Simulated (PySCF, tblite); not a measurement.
**C₄H₁₃NSeSi₂: geometry, infrared bands and NMR shifts**

What infrared bands and NMR shifts should C₄H₁₃NSeSi₂ (`C=CC[Si@@H](C[SeH])N[SiH3]`) show?

Computed with tblite 0.8.0 and PySCF 2.14.0, with density-fitted response routines of our own, on a single molecule in the gas phase. Atoms count from 0, in the outputs and in this text.

### 1 The starting structure

21 atoms, charge 0, multiplicity 1; geometry from: force field or distance geometry start.

Bonds of the start (Å): C0–C1 1.33, C1–C2 1.47, C2–Si3 1.86, Si3–C4 1.87, C4–Se5 1.95, Si3–N6 1.78, N6–Si7 1.78, C0–H8 1.08, C0–H9 1.10, C1–H10 1.10, C2–H11 1.12, C2–H12 1.10, Si3–H13 1.47, C4–H14 1.10, C4–H15 1.11, Se5–H16 1.54, N6–H17 1.04, Si7–H18 1.46, Si7–H19 1.48, Si7–H20 1.46.

### 2 Relaxing the molecule with GFN2-xTB

The job: settings as JSON, then the geometry in Å.

```
{"job": {"kind": "relax", "xc": "GFN2-xTB", "basis": "xTB"}, "charge": 0, "multiplicity": 1}
C     -2.529500    -1.595500     0.655400
C     -1.698100    -1.366100    -0.352900
C     -1.358300    -0.034000    -0.875000
Si     0.472000     0.255400    -0.681900
C      0.681700     2.103500    -0.494700
Se    -1.030500     2.973700    -0.832500
N      0.946900    -0.642800     0.783300
Si     2.708700    -0.839600     0.969700
H     -3.069000    -0.815200     1.181200
H     -2.682000    -2.640700     0.946600
H     -1.194900    -2.230400    -0.819600
H     -1.850400     0.718400    -0.204300
H     -1.705500     0.106100    -1.908300
H      1.179100    -0.210100    -1.880400
H      1.072800     2.406700     0.487200
H      1.368700     2.512600    -1.269300
H     -1.451000     3.695200     0.458300
H      0.491000    -1.580000     0.755800
H      3.392700    -0.658300    -0.311400
H      3.018600    -2.213700     1.410500
H      3.228000     0.071600     1.981700
```

Launch:

```
$ OMP_NUM_THREADS=1 python probes_run.py task.json out
```

This one command runs all jobs of the session in turn.

The program printed:

```text
step      E/eV     max force
  0    -672.44449    1.465
  1    -672.61103    1.090
  2    -672.71670    0.682
  3    -672.77832    0.777
  4    -672.85732    0.970
  5    -672.92726    0.787
  6    -672.97699    0.492
  7    -673.00878    0.403
  8    -673.03199    0.397
  9    -673.05000    0.335
 10    -673.07152    0.300
 11    -673.09214    0.282
 12    -673.11046    0.325
 13    -673.12475    0.272
 14    -673.13383    0.243
 15    -673.14032    0.327
 16    -673.14598    0.216
 17    -673.15196    0.210
 18    -673.15948    0.230
 19    -673.16574    0.241
 20    -673.17191    0.197
 21    -673.17693    0.191
 22    -673.18076    0.168
 23    -673.18343    0.123
 24    -673.18540    0.090
 25    -673.18687    0.085
 26    -673.18832    0.103
 27    -673.19003    0.129
 28    -673.19197    0.142
 29    -673.19396    0.128
 30    -673.19581    0.095
 31    -673.19762    0.109
 32    -673.19955    0.123
 33    -673.20144    0.125
 34    -673.20326    0.116
 35    -673.20529    0.138
 36    -673.20796    0.111
 37    -673.21118    0.169
 38    -673.21449    0.109
 39    -673.21662    0.096
 40    -673.21849    0.095
 41    -673.22006    0.096
 42    -673.22290    0.121
 43    -673.22517    0.128
 44    -673.22783    0.115
 45    -673.22990    0.096
 46    -673.23176    0.079
 47    -673.23309    0.091
 48    -673.23410    0.109
 49    -673.23507    0.060
 50    -673.23622    0.056
 51    -673.23723    0.076
 52    -673.23901    0.096
 53    -673.24042    0.086
 54    -673.24141    0.075
 55    -673.24203    0.065
 56    -673.24272    0.065
 57    -673.24354    0.073
 58    -673.24435    0.068
 59    -673.24507    0.056
 60    -673.24576    0.058
 61    -673.24641    0.065
 62    -673.24695    0.066
 63    -673.24748    0.066
 64    -673.24807    0.059
 65    -673.24916    0.061
 66    -673.24978    0.066
 67    -673.25063    0.061
 68    -673.25140    0.072
 69    -673.25256    0.081
 70    -673.25368    0.081
 71    -673.25468    0.081
 72    -673.25552    0.067
 73    -673.25648    0.067
 74    -673.25769    0.077
 75    -673.25906    0.073
 76    -673.26021    0.079
 77    -673.26079    0.080
 78    -673.26206    0.070
 79    -673.26332    0.067
 80    -673.26523    0.112
 81    -673.26638    0.092
 82    -673.26741    0.140
 83    -673.26825    0.134
 84    -673.26933    0.107
 85    -673.27071    0.080
 86    -673.27245    0.118
 87    -673.27438    0.262
 88    -673.27547    0.164
 89    -673.27796    0.120
 90    -673.27997    0.121
 91    -673.28219    0.085
 92    -673.28379    0.083
 93    -673.28515    0.123
 94    -673.28624    0.092
 95    -673.28774    0.074
 96    -673.28922    0.088
 97    -673.29077    0.095
 98    -673.29202    0.091
 99    -673.29309    0.074
100    -673.29405    0.118
101    -673.29510    0.075
102    -673.29627    0.080
103    -673.29737    0.077
104    -673.29816    0.078
105    -673.29901    0.081
106    -673.30004    0.078
107    -673.30122    0.090
108    -673.30241    0.124
109    -673.30361    0.089
110    -673.30475    0.090
111    -673.30565    0.076
112    -673.30645    0.084
113    -673.30750    0.103
114    -673.30890    0.101
115    -673.31016    0.096
116    -673.31093    0.090
117    -673.31140    0.076
118    -673.31195    0.056
119    -673.31278    0.094
120    -673.31345    0.082
121    -673.31383    0.042
122    -673.31404    0.030
123    -673.31424    0.038
124    -673.31446    0.037
125    -673.31468    0.037
126    -673.31488    0.032
127    -673.31508    0.033
128    -673.31529    0.034
129    -673.31547    0.036
130    -673.31562    0.030
131    -673.31574    0.025
132    -673.31586    0.025
133    -673.31600    0.023
134    -673.31614    0.028
135    -673.31628    0.027
136    -673.31643    0.035
137    -673.31662    0.034
138    -673.31683    0.031
139    -673.31702    0.031
140    -673.31719    0.033
141    -673.31739    0.035
142    -673.31765    0.034
143    -673.31802    0.042
144    -673.31845    0.046
145    -673.31892    0.061
146    -673.31940    0.059
147    -673.31988    0.041
148    -673.32034    0.041
149    -673.32073    0.047
150    -673.32106    0.049
151    -673.32132    0.036
152    -673.32154    0.034
153    -673.32173    0.032
154    -673.32194    0.037
155    -673.32218    0.037
156    -673.32250    0.039
157    -673.32286    0.045
158    -673.32326    0.052
159    -673.32362    0.048
160    -673.32389    0.033
161    -673.32403    0.028
162    -673.32413    0.024
163    -673.32420    0.020
164    -673.32429    0.021
165    -673.32435    0.015
166    -673.32439    0.012
167    -673.32441    0.010
168    -673.32443    0.010
```

Hardware: 1 thread of Arm Neoverse N1, shared host.

Step by step: (not every step is listed)

```
step  energy from step 0 (eV)  largest force (eV/Å)
   0                   0.0000                1.4654
   1                  -0.1665                1.0905
   2                  -0.2722                0.6825
   3                  -0.3338                0.7772
   4                  -0.4128                0.9704
   5                  -0.4828                0.7869
   6                  -0.5325                0.4916
   7                  -0.5643                0.4027
   8                  -0.5875                0.3966
  23                  -0.7389                0.1229
  38                  -0.7700                0.1087
  53                  -0.7959                0.0863
  68                  -0.8069                0.0721
  83                  -0.8238                0.1341
  98                  -0.8475                0.0908
 113                  -0.8630                0.1025
 128                  -0.8708                0.0336
 143                  -0.8735                0.0421
 158                  -0.8788                0.0519
 163                  -0.8797                0.0205
 164                  -0.8798                0.0208
 165                  -0.8799                0.0154
 166                  -0.8799                0.0121
 167                  -0.8799                0.0100
 168                  -0.8799                0.0097
```

Close pairs (by a distance rule), those that changed most:

```
   bond  before (Å)  after (Å)  change (Å)
Se5–H16       1.537      1.447      -0.090
 Si3–N6       1.783      1.726      -0.057
 C2–Si3       1.863      1.911      +0.048
 N6–Si7       1.783      1.738      -0.045
 N6–H17       1.043      1.008      -0.035
 Si3–C4       1.869      1.904      +0.034
 C2–H11       1.122      1.091      -0.031
 C4–H15       1.113      1.088      -0.025
```

The final coordinates are the input of the step that follows.

### 3 Vibrational analysis with GFN2-xTB

The job: settings as JSON, then the geometry in Å.

```
{"job": {"kind": "ir", "xc": "GFN2-xTB", "basis": "xTB"}, "charge": 0, "multiplicity": 1}
C     -2.198997    -2.028452     0.673623
C     -1.980588    -1.306227    -0.411824
C     -1.613929     0.132315    -0.408695
Si     0.263309     0.301857    -0.722988
C      0.859456     2.080901    -0.400931
Se    -0.003140     3.382972    -1.591343
N      1.052657    -0.723177     0.420108
Si     2.669403    -0.693755     1.056791
H     -2.170663    -1.591204     1.658891
H     -2.433763    -3.078194     0.625831
H     -2.017166    -1.772373    -1.387645
H     -1.876398     0.582106     0.549935
H     -2.162742     0.657158    -1.190461
H      0.585536    -0.048342    -2.115516
H      0.706362     2.419922     0.622073
H      1.921182     2.163221    -0.625146
H     -1.354631     3.110843    -1.151351
H      0.483605    -1.496556     0.726377
H      3.586712    -0.394557    -0.041981
H      2.893933    -2.022560     1.623241
H      2.780941     0.341048     2.090541
```

The program printed:

```text
mode    cm-1     km/mol
  1      25.8      0.39
  2      31.8      1.26
  3      44.8      0.83
  4      49.4      1.49
  5      60.2      0.24
  6      92.6      0.03
  7     103.7      0.20
  8     143.3      2.65
  9     180.4     13.49
 10     221.5      3.35
 11     228.6      6.58
 12     262.4      3.51
 13     314.2     72.13
 14     413.0      3.13
 15     536.3      2.44
 16     567.9     54.54
 17     575.8     41.75
 18     595.9      7.07
 19     618.7     34.09
 20     646.4    157.85
 21     677.2      6.15
 22     695.9     45.25
 23     749.3      7.86
 24     757.1    203.98
 25     760.1    178.34
 26     787.1     49.15
 27     793.4    352.74
 28     802.6    186.34
 29     821.6    321.93
 30     881.3     12.71
 31     956.6     13.98
 32     992.8    277.38
 33    1021.9     12.20
 34    1038.1      4.93
 35    1052.6     20.42
 36    1137.3      4.28
 37    1182.6     81.84
 38    1202.4    110.34
 39    1208.0    192.64
 40    1298.4     10.40
 41    1413.4      9.98
 42    1421.4      8.47
 43    1461.6      0.58
 44    1706.9     36.91
 45    2040.5    419.17
 46    2194.1    195.74
 47    2216.8    391.18
 48    2260.5    238.55
 49    2264.3    328.80
 50    2975.4      8.56
 51    2979.0     40.13
 52    2983.3     39.12
 53    2996.4     24.12
 54    3056.4     41.54
 55    3094.3     25.31
 56    3122.4     59.73
 57    3454.9      5.09
```

Hardware: 1 thread of Arm Neoverse N1, shared host.

The strongest bands and the atoms that carry them (share of the mass-weighted mode):

```
cm⁻¹  km/mol                                   atoms
 757   204.0                      H19 51 %, H18 29 %
 793   352.7                      H20 32 %, H19 25 %
 822   321.9  H20 20 %, H18 19 %, Si7 17 %, H19 13 %
 993   277.4             N6 53 %, H17 23 %, Si3 14 %
2040   419.2                                H16 99 %
2217   391.2                                H20 91 %
2260   238.6                                H18 92 %
2264   328.8                                H19 95 %
```

### 4 Shielding tensors: PBE0/pcSseg-1

Settings changed since step 3:

```diff
@@ -1,2 +1,2 @@
-{"job": {"kind": "ir", "xc": "GFN2-xTB", "basis": "xTB"}, "charge": 0, "multiplicity": 1}
+{"job": {"kind": "nmr", "xc": "PBE0", "basis": "pcSseg-1"}, "charge": 0, "multiplicity": 1}
 C     -2.198997    -2.028452     0.673623
```

Method: GIAO PBE0/pcSseg-1 NMR shielding, non-relativistic, gas phase.

The program printed:

```text
coarse grid: 78136 points
cycle   1  E = -3194.3897513185  dE = -4.138e-01  |g| = 8.562e-01  |ddm| = 4.216e+00
cycle   2  E = -3194.3480474458  dE =  4.170e-02  |g| = 8.029e-01  |ddm| = 1.146e+00
cycle   3  E = -3194.4625707633  dE = -1.145e-01  |g| = 2.164e-01  |ddm| = 8.751e-01
cycle   4  E = -3194.4726007401  dE = -1.003e-02  |g| = 4.784e-02  |ddm| = 2.326e-01
cycle   5  E = -3194.4730662661  dE = -4.655e-04  |g| = 1.098e-02  |ddm| = 4.888e-02
cycle   6  E = -3194.4730964953  dE = -3.023e-05  |g| = 1.736e-03  |ddm| = 1.190e-02
cycle   7  E = -3194.4730970770  dE = -5.817e-07  |g| = 9.260e-04  |ddm| = 2.822e-03
final grid: 162592 points
cycle   8  E = -3194.4730572923  dE =  1.889e-07  |g| = 1.381e-03  |ddm| = 3.098e-03
cycle   9  E = -3194.4730565309  dE =  7.614e-07  |g| = 2.185e-03  |ddm| = 3.360e-03
cycle  10  E = -3194.4730578034  dE = -1.272e-06  |g| = 1.376e-04  |ddm| = 2.000e-03
cycle  11  E = -3194.4730578082  dE = -4.824e-09  |g| = 2.128e-05  |ddm| = 1.289e-04
cycle  12  E = -3194.4730578083  dE = -1.046e-10  |g| = 6.613e-06  |ddm| = 2.719e-05
converged SCF energy = -3194.4730578083

GIAO shielding tensors (ppm)
atom      isotropic    diamagn.    paramagn.     s11        s22        s33       span
  0 C       67.480     255.296    -187.816    -43.854     88.925    157.370    201.224
  1 C       43.020     258.921    -215.902    -78.260     43.460    163.859    242.120
  2 C      160.840     256.753     -95.913    144.287    158.970    179.262     34.976
  3 Si     372.982     882.825    -509.843    359.026    361.687    398.232     39.207
  4 C      180.449     255.926     -75.478    172.154    174.316    194.875     22.721
  5 Se    1963.173    2997.120   -1033.947   1699.888   1766.471   2423.161    723.273
  6 N      261.674     329.503     -67.830    244.034    258.796    282.191     38.157
  7 Si     407.764     880.489    -472.726    366.378    391.620    465.294     98.916
  8 H       26.429      32.943      -6.513     22.318     25.786     31.185      8.867
  9 H       26.469      29.148      -2.679     23.078     25.576     30.753      7.675
 10 H       25.549      31.721      -6.172     22.810     25.291     28.546      5.735
 11 H       30.225      35.030      -4.805     25.968     30.711     33.995      8.027
 12 H       29.582      32.285      -2.703     24.020     30.442     34.285     10.266
 13 H       26.996      31.200      -4.204     23.443     25.745     31.802      8.359
 14 H       29.646      33.236      -3.590     22.111     29.264     37.562     15.451
 15 H       30.448      31.969      -1.521     23.328     29.681     38.334     15.006
 16 H       30.453      30.129       0.324     20.043     28.578     42.736     22.693
 17 H       31.321      37.006      -5.685     20.118     30.362     43.482     23.364
 18 H       26.971      29.667      -2.696     23.454     25.399     32.061      8.607
 19 H       27.048      29.068      -2.020     23.207     25.174     32.762      9.555
 20 H       27.001      30.042      -3.040     22.948     25.543     32.513      9.565
```

It took 1.8 min on 1 thread of Arm Neoverse N1, shared host; peak memory 1.1 GiB.

The references, computed at this level on geometries of the same kind, shield at (ppm): 1H TMS 31.72, 13C TMS 186.9, 29Si TMS 349.2, 15N NH3 267.7, 77Se Me2Se 1758. Their shielding less the atom's gives the shift. The references are single molecules in the gas phase, so shifts against H2O, NH3, PH3, H3PO4 or CFCl3 are not on the usual liquid scales and can be off by tens of ppm. Atoms listed in one row are averaged.

```
        atoms                                  environment  σ (ppm)  δ (ppm)
           C1                                    alkene CH     43.0    143.9
           C0                         terminal =CH2 carbon     67.5    119.4
           C2                 allylic sp3 CH2 bonded to Si    160.8     26.1
           C4                  sp3 CH2 bonded to Se and Si    180.4      6.5
          H10                     hydrogen on an alkene CH    25.55     6.17
           H8           hydrogen on a terminal =CH2 carbon    26.43     5.29
           H9           hydrogen on a terminal =CH2 carbon    26.47     5.25
          H13       hydrogen on a silicon bonded to 2 C, N    27.00     4.72
H18, H19, H20            hydrogen on a silicon bonded to N    27.01     4.71
          H12  hydrogen on an allylic sp3 CH2 bonded to Si    29.58     2.13
          H14   hydrogen on an sp3 CH2 bonded to Se and Si    29.65     2.07
          H11  hydrogen on an allylic sp3 CH2 bonded to Si    30.22     1.49
          H15   hydrogen on an sp3 CH2 bonded to Se and Si    30.45     1.27
          H16           hydrogen on a selenium bonded to C    30.45     1.26
          H17        hydrogen on a nitrogen bonded to 2 Si    31.32     0.40
          Si3                  silicon bonded to 2 C, N, H    373.0    -23.8
          Si7                     silicon bonded to N, 3 H    407.8    -58.6
          Se5                      selenium bonded to C, H     1963     -205
           N6                   nitrogen bonded to 2 Si, H    261.7      6.1
```

Charges from the same density, by scheme (e):

```
atoms  Mulliken    IAO  Hirshfeld  ESP fit
   C0     -0.17  -0.35      -0.11    -0.48
   C1     -0.26  -0.12      -0.03    -0.08
   C2     -0.49  -0.55      -0.16    -0.39
  Si3      1.00   1.04       0.38     0.60
   C4     -0.63  -0.67      -0.18    -0.61
  Se5     -0.17   0.01      -0.01    -0.20
   N6     -0.85  -0.95      -0.33    -0.63
  Si7      0.63   0.75       0.35     0.44
```

Mayer bond orders: C0–C1 1.95, C1–C2 1.06, C2–Si3 0.88, Si3–C4 0.83, C4–Se5 1.03, Si3–N6 0.97, N6–Si7 0.95.

### 5 Summary of results

| quantity | value |
| --- | --- |
| strongest single infrared mode (GFN2-xTB) | 2040 cm⁻¹, 419 km/mol |
| zero-point energy (GFN2-xTB) | 94.6 kcal/mol |
| 13C shifts against TMS (PBE0/pcSseg-1) | 143.9, 119.4, 26.1, 6.5 ppm |
| 1H shifts against TMS (PBE0/pcSseg-1, means over atoms taken as alike) | 6.17, 5.29, 5.25, 4.72, 4.71, 2.13, 2.07, 1.49, 1.27, 1.26, 0.40 ppm |
| 29Si shifts against TMS (PBE0/pcSseg-1) | -23.8, -58.6 ppm |
| 77Se shifts against Me2Se (PBE0/pcSseg-1) | -205 ppm |
| 15N shifts against NH3 (PBE0/pcSseg-1) | 6.1 ppm |

Over 168 steps the energy fell by 0.880 eV; of the close pairs, Se5–H16 changed most, 1.537 to 1.447 Å. All 57 modes are real, so the xTB geometry is a minimum. The strongest single mode, at 2040 cm⁻¹, moves mainly H16. GFN2-xTB is a fitted tight-binding method: band positions and strengths are rough. Its intensities can rank the bands wrongly. C1 (alkene CH) lies farthest downfield among carbon, at 143.9 ppm; as expected for a trigonal carbon in a double bond. The most deshielded hydrogen is H10 (hydrogen on an alkene CH), at 6.17 ppm: olefinic region. At PBE0/pcSseg-1: The widest tensor belongs to Se5: span 723 ppm, with a paramagnetic part of -1034 ppm. Spin-orbit coupling is left out, which matters for shieldings and couplings at and beside the heavy atoms.
